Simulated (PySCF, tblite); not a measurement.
**C2H5BF3NO: geometry, infrared bands and NMR shifts**

What infrared bands and NMR shifts should C2H5BF3NO (`CNBOC(F)(F)F`) show?

Programs: tblite 0.8.0 and PySCF 2.14.0, with density-fitted response routines of our own. Each step states its level of theory. These are calculated values for one molecule in the gas phase, unless marked as measured. Atoms count from 0, in the outputs and in this text.

### 1 The molecule as given

13 atoms, charge 0, multiplicity 1; geometry from: force field or distance geometry start.

Bonds of the start (Å): C0–N1 1.47, N1–B2 1.54, B2–O3 1.48, O3–C4 1.42, C4–F5 1.38, C4–F6 1.38, C4–F7 1.39, C0–H8 1.11, C0–H9 1.11, C0–H10 1.10, N1–H11 1.04, B2–H12 1.18.

### 2 Geometry optimisation with GFN2-xTB

Job settings and geometry (Å):

```
{"job": {"kind": "relax", "xc": "GFN2-xTB", "basis": "xTB"}, "charge": 0, "multiplicity": 1}
C     -1.653700    -0.238500     0.957800
N     -1.280200     0.342200    -0.339500
B     -0.001800    -0.352800    -0.843100
O      1.171600     0.461800    -1.213900
C      2.048800     0.541300    -0.095400
F      1.447500     1.205000     0.957300
F      2.479100    -0.710300     0.300700
F      3.166600     1.273400    -0.484300
H     -2.577900     0.266100     1.321100
H     -1.881500    -1.325700     0.871600
H     -0.869100    -0.072400     1.715900
H     -2.041300     0.124800    -1.012600
H     -0.012500    -1.514400    -1.032000
```

Started as:

```
$ OMP_NUM_THREADS=1 python probes_run.py task.json out
```

One launch serves the whole session: the jobs run in the order shown.

The program printed:

```text
step      E/eV     max force
  0    -796.44613    4.064
  1    -796.97870    1.880
  2    -797.12407    1.682
  3    -797.16048    0.505
  4    -797.18363    0.377
  5    -797.19918    0.490
  6    -797.21875    0.496
  7    -797.23559    0.410
  8    -797.24645    0.269
  9    -797.25390    0.240
 10    -797.26051    0.252
 11    -797.26668    0.240
 12    -797.27244    0.235
 13    -797.27665    0.159
 14    -797.27926    0.117
 15    -797.28121    0.103
 16    -797.28281    0.113
 17    -797.28410    0.099
 18    -797.28540    0.126
 19    -797.28714    0.137
 20    -797.28996    0.176
 21    -797.29493    0.239
 22    -797.30507    0.455
 23    -797.31767    1.265
 24    -797.33851    0.953
 25    -797.40198    0.971
 26    -797.46517    2.336
 27    -797.39355    3.044
 28    -797.63046    0.884
 29    -797.72334    1.432
 30    -797.87994    1.451
 31    -798.08214    1.215
 32    -798.22056    0.925
 33    -798.29733    1.368
 34    -798.34835    1.264
 35    -798.37776    0.605
 36    -798.39614    0.430
 37    -798.41651    0.392
 38    -798.43852    0.277
 39    -798.44696    0.261
 40    -798.45806    0.255
 41    -798.47095    0.323
 42    -798.48651    0.340
 43    -798.49999    0.299
 44    -798.51112    0.268
 45    -798.52021    0.221
 46    -798.52949    0.244
 47    -798.53889    0.235
 48    -798.54670    0.209
 49    -798.55252    0.289
 50    -798.55868    0.284
 51    -798.56488    0.227
 52    -798.57275    0.176
 53    -798.57639    0.195
 54    -798.58111    0.194
 55    -798.58495    0.181
 56    -798.58907    0.157
 57    -798.59229    0.157
 58    -798.59558    0.162
 59    -798.59819    0.142
 60    -798.60088    0.122
 61    -798.60340    0.146
 62    -798.60705    0.181
 63    -798.61145    0.220
 64    -798.61705    0.302
 65    -798.62338    0.418
 66    -798.63248    0.502
 67    -798.64201    0.605
 68    -798.66312    0.373
 69    -798.68835    0.726
 70    -798.69239    0.574
 71    -798.70323    0.213
 72    -798.70720    0.238
 73    -798.71049    0.126
 74    -798.71473    0.120
 75    -798.71648    0.125
 76    -798.71783    0.115
 77    -798.71877    0.076
 78    -798.71990    0.082
 79    -798.72115    0.094
 80    -798.72258    0.081
 81    -798.72375    0.083
 82    -798.72467    0.075
 83    -798.72551    0.086
 84    -798.72647    0.104
 85    -798.72775    0.137
 86    -798.72955    0.144
 87    -798.73206    0.194
 88    -798.73537    0.179
 89    -798.73911    0.201
 90    -798.74287    0.214
 91    -798.74672    0.223
 92    -798.75146    0.321
 93    -798.75472    0.327
 94    -798.75666    0.412
 95    -798.76648    0.243
 96    -798.77227    0.162
 97    -798.78254    0.359
 98    -798.78510    0.426
 99    -798.78996    0.132
100    -798.79157    0.154
101    -798.79258    0.086
102    -798.79328    0.091
103    -798.79428    0.108
104    -798.79519    0.098
105    -798.79611    0.074
106    -798.79653    0.045
107    -798.79671    0.033
108    -798.79683    0.025
109    -798.79691    0.014
110    -798.79693    0.009
```

The steps of the relaxation: (not every step is listed)

```
step  energy from step 0 (eV)  largest force (eV/Å)
   0                   0.0000                4.0644
   1                  -0.5326                1.8803
   2                  -0.6779                1.6817
   3                  -0.7143                0.5052
   4                  -0.7375                0.3770
   5                  -0.7530                0.4896
   6                  -0.7726                0.4956
   7                  -0.7895                0.4097
   8                  -0.8003                0.2686
  17                  -0.8380                0.0989
  26                  -1.0190                2.3361
  35                  -1.9316                0.6050
  44                  -2.0650                0.2683
  53                  -2.1303                0.1948
  62                  -2.1609                0.1810
  71                  -2.2571                0.2125
  80                  -2.2764                0.0810
  89                  -2.2930                0.2011
  98                  -2.3390                0.4261
 105                  -2.3500                0.0740
 106                  -2.3504                0.0446
 107                  -2.3506                0.0330
 108                  -2.3507                0.0248
 109                  -2.3508                0.0145
 110                  -2.3508                0.0088
```

Distances of close pairs at the start and the end, largest changes first:

```
  bond  before (Å)  after (Å)  change (Å)
 N1–B2       1.540      1.373      -0.167
 O3–C4       1.424      1.299      -0.125
 B2–O3       1.476      1.412      -0.063
 C4–F7       1.392      1.337      -0.054
 C4–F5       1.382      1.349      -0.034
 C4–F6       1.382      1.350      -0.032
N1–H11       1.039      1.010      -0.029
 C0–N1       1.470      1.445      -0.024
```

The next job starts from the end point, and lists it.

### 3 Infrared spectrum with GFN2-xTB

Job settings and geometry (Å):

```
{"job": {"kind": "ir", "xc": "GFN2-xTB", "basis": "xTB"}, "charge": 0, "multiplicity": 1}
C     -2.274763    -0.590045     0.676930
N     -1.171261     0.001360    -0.045307
B      0.169069    -0.075927     0.243557
O      1.012580     0.618847    -0.651367
C      2.305924     0.605155    -0.532100
F      2.761454     0.996277     0.675373
F      2.863064    -0.606520    -0.739847
F      2.872893     1.426292    -1.422253
H     -2.996585     0.175521     0.968854
H     -2.786048    -1.333046     0.060035
H     -1.897584    -1.077286     1.572437
H     -1.463820     0.520321    -0.861280
H      0.600690    -0.660463     1.158647
```

The program printed:

```text
mode    cm-1     km/mol
  1      57.0      0.40
  2      74.5      0.64
  3     107.5      0.06
  4     160.1      0.08
  5     201.5      0.03
  6     263.9      1.96
  7     331.5     14.84
  8     393.5      1.97
  9     419.3      8.03
 10     561.5      2.90
 11     565.1      4.23
 12     599.6     30.94
 13     684.3    183.64
 14     809.9      2.18
 15     841.7     79.20
 16     979.8     26.38
 17    1001.6     15.46
 18    1012.3    466.70
 19    1070.0    361.87
 20    1101.2     72.75
 21    1110.9      3.89
 22    1122.8    139.75
 23    1272.1    609.93
 24    1278.1    454.43
 25    1411.4      1.80
 26    1473.6     34.37
 27    1475.7     10.13
 28    1518.6    206.55
 29    2658.9    101.27
 30    2961.3     30.85
 31    2981.5     37.44
 32    3047.9     16.02
 33    3439.6      4.22
```

Which atoms move in the most intense modes:

```
cm⁻¹  km/mol                                 atoms
 684   183.6            H11 53 %, B2 18 %, N1 14 %
1012   466.7                      C4 76 %, F5 11 %
1070   361.9                      C4 61 %, F7 10 %
1123   139.8  H10 22 %, H12 16 %, B2 14 %, N1 13 %
1272   609.9   H11 34 %, C4 27 %, O3 20 %, B2 11 %
1278   454.4            H11 33 %, C4 32 %, O3 18 %
1519   206.6    N1 42 %, B2 26 %, H8 10 %, H9 10 %
2659   101.3                              H12 92 %
```

### 4 Shielding tensors: PBE0/pcSseg-1

The job, as its differences from that of step 3:

```diff
@@ -1,2 +1,2 @@
-{"job": {"kind": "ir", "xc": "GFN2-xTB", "basis": "xTB"}, "charge": 0, "multiplicity": 1}
+{"job": {"kind": "nmr", "xc": "PBE0", "basis": "pcSseg-1"}, "charge": 0, "multiplicity": 1}
 C     -2.274763    -0.590045     0.676930
```

With the program's defaults for keys left out, this is: GIAO PBE0/pcSseg-1 NMR shielding, non-relativistic, gas phase.

The program printed:

```text
coarse grid: 11768 points
cycle   1  E = -532.8308040079  dE =  1.332e+00  |g| = 1.045e+00  |ddm| = 3.001e+00
cycle   2  E = -532.6788722401  dE =  1.519e-01  |g| = 1.479e+00  |ddm| = 1.127e+00
cycle   3  E = -533.0133141623  dE = -3.344e-01  |g| = 4.188e-02  |ddm| = 6.650e-01
cycle   4  E = -533.0134937811  dE = -1.796e-04  |g| = 3.264e-02  |ddm| = 4.751e-02
cycle   5  E = -533.0136847291  dE = -1.909e-04  |g| = 9.742e-03  |ddm| = 2.196e-02
cycle   6  E = -533.0137009288  dE = -1.620e-05  |g| = 1.926e-03  |ddm| = 5.869e-03
cycle   7  E = -533.0137017060  dE = -7.773e-07  |g| = 4.596e-04  |ddm| = 1.428e-03
final grid: 117496 points
cycle   8  E = -533.0855348604  dE = -4.559e-05  |g| = 9.029e-03  |ddm| = 2.008e-02
cycle   9  E = -533.0855232892  dE =  1.157e-05  |g| = 1.214e-02  |ddm| = 1.143e-02
cycle  10  E = -533.0855506269  dE = -2.734e-05  |g| = 1.124e-03  |ddm| = 6.575e-03
cycle  11  E = -533.0855508797  dE = -2.527e-07  |g| = 3.216e-04  |ddm| = 8.236e-04
cycle  12  E = -533.0855508952  dE = -1.553e-08  |g| = 1.018e-04  |ddm| = 1.875e-04
cycle  13  E = -533.0855508968  dE = -1.641e-09  |g| = 2.099e-05  |ddm| = 6.235e-05
cycle  14  E = -533.0855508969  dE = -8.208e-11  |g| = 5.650e-06  |ddm| = 1.643e-05
converged SCF energy = -533.0855508969

GIAO shielding tensors (ppm)
atom      isotropic    diamagn.    paramagn.     s11        s22        s33       span
  0 C      153.575     242.059     -88.484    131.660    142.813    186.251     54.591
  1 N      161.592     323.933    -162.341     63.104    210.362    211.308    148.204
  2 B       75.597     199.177    -123.580     38.006     90.842     97.943     59.937
  3 O      166.800     399.007    -232.207    111.670    170.830    217.901    106.231
  4 C       56.839     236.416    -179.578     50.245     53.458     66.813     16.568
  5 F      231.858     472.569    -240.711    159.261    177.698    358.615    199.355
  6 F      228.664     472.589    -243.925    153.361    173.588    359.043    205.682
  7 F      242.514     467.669    -225.155    172.466    197.159    357.916    185.451
  8 H       28.713      27.062       1.651     23.873     26.829     35.438     11.565
  9 H       28.658      27.238       1.421     23.720     26.803     35.452     11.732
 10 H       28.586      28.571       0.015     24.881     27.682     33.196      8.315
 11 H       28.009      34.043      -6.034     21.056     29.151     33.820     12.764
 12 H       27.236      32.932      -5.696     24.664     27.067     29.978      5.314
```

Run time: 19 s. Hardware: 1 thread of Arm Neoverse V1, shared host; peak memory 0.72 GiB.

The references, computed at this level on geometries of the same kind, shield at (ppm): ¹H TMS 31.72, ¹³C TMS 186.9, ¹⁹F CFCl3 170.9, ¹⁵N NH3 267.7, ¹⁷O H2O 336.1, ¹¹B BF3·OEt2 100.1. Their shielding less the atom's gives the shift. The references are single molecules in the gas phase, so shifts against H2O, NH3, PH3, H3PO4 or CFCl3 are not on the usual liquid scales and can be off by tens of ppm. Atoms listed in one row are averaged.

```
      atoms                              environment  σ (ppm)  δ (ppm)  δ scaled to CDCl3
         C4                               CF3 carbon     56.8    130.1              125.0
         C0                methyl carbon bonded to N    153.6     33.4               30.6
        H12       hydrogen on a boron bonded to N, O    27.24     4.48                  –
        H11    hydrogen on a nitrogen bonded to C, B    28.01     3.71                  –
H8, H9, H10  hydrogen on a methyl carbon bonded to N    28.65     3.06               2.99
         N1               nitrogen bonded to C, B, H    161.6    106.1                  –
         B2                  boron bonded to N, O, H     75.6     24.5                  –
         O3                    oxygen bonded to C, B    166.8    169.3                  –
 F5, F6, F7                fluorine of an OCF3 group    234.3    -63.4                  –
```

The scaled column applies a straight-line fit of computed shieldings to shifts measured in CDCl3, and one for carbons that bear F (root-mean-square error 0.16 ppm for H, 1.9 ppm for C).

Charges from the same density, by scheme (e):

```
     atoms  Mulliken    IAO  Hirshfeld  ESP fit
        C0     -0.08  -0.30      -0.05    -0.25
        N1     -0.51  -0.38      -0.17    -0.40
        B2      0.38   0.26       0.17     0.41
        O3     -0.48  -0.39      -0.17    -0.46
        C4      0.97   0.95       0.31     0.77
F5, F6, F7     -0.27  -0.29      -0.11    -0.22
```

Mayer bond orders: C0–N1 0.96, N1–B2 1.37, B2–O3 0.95, O3–C4 1.12, C4–F5 0.99, C4–F6 0.99, C4–F7 1.04.

### 5 What came out

```
                                                                 quantity                  value
                                strongest single infrared mode (GFN2-xTB)  1272 cm⁻¹, 610 km/mol
                                             zero-point energy (GFN2-xTB)          52.9 kcal/mol
                                   ¹³C shifts against TMS (PBE0/pcSseg-1)        130.1, 33.4 ppm
   ¹H shifts against TMS (PBE0/pcSseg-1, means over atoms taken as alike)   4.48, 3.71, 3.06 ppm
                                   ¹⁵N shifts against NH3 (PBE0/pcSseg-1)              106.1 ppm
                              ¹¹B shifts against BF3·OEt2 (PBE0/pcSseg-1)               24.5 ppm
                                   ¹⁷O shifts against H2O (PBE0/pcSseg-1)              169.3 ppm
¹⁹F shifts against CFCl3 (PBE0/pcSseg-1, means over atoms taken as alike)              -63.4 ppm
```

Relaxing lowered the energy by 2.351 eV in 110 steps; the close pair that moved most is N1–B2, from 1.540 to 1.373 Å. All 33 modes are real, so the xTB geometry is a minimum. The strongest single mode, at 1272 cm⁻¹, is spread over several atoms, H11, C4, O3, B2 among them. GFN2-xTB is a fitted tight-binding method: band positions and strengths are rough. Its intensities can rank the bands wrongly. At PBE0/pcSseg-1: The widest tensor belongs to F5, F6, F7: span 197 ppm, with a paramagnetic part of -237 ppm.
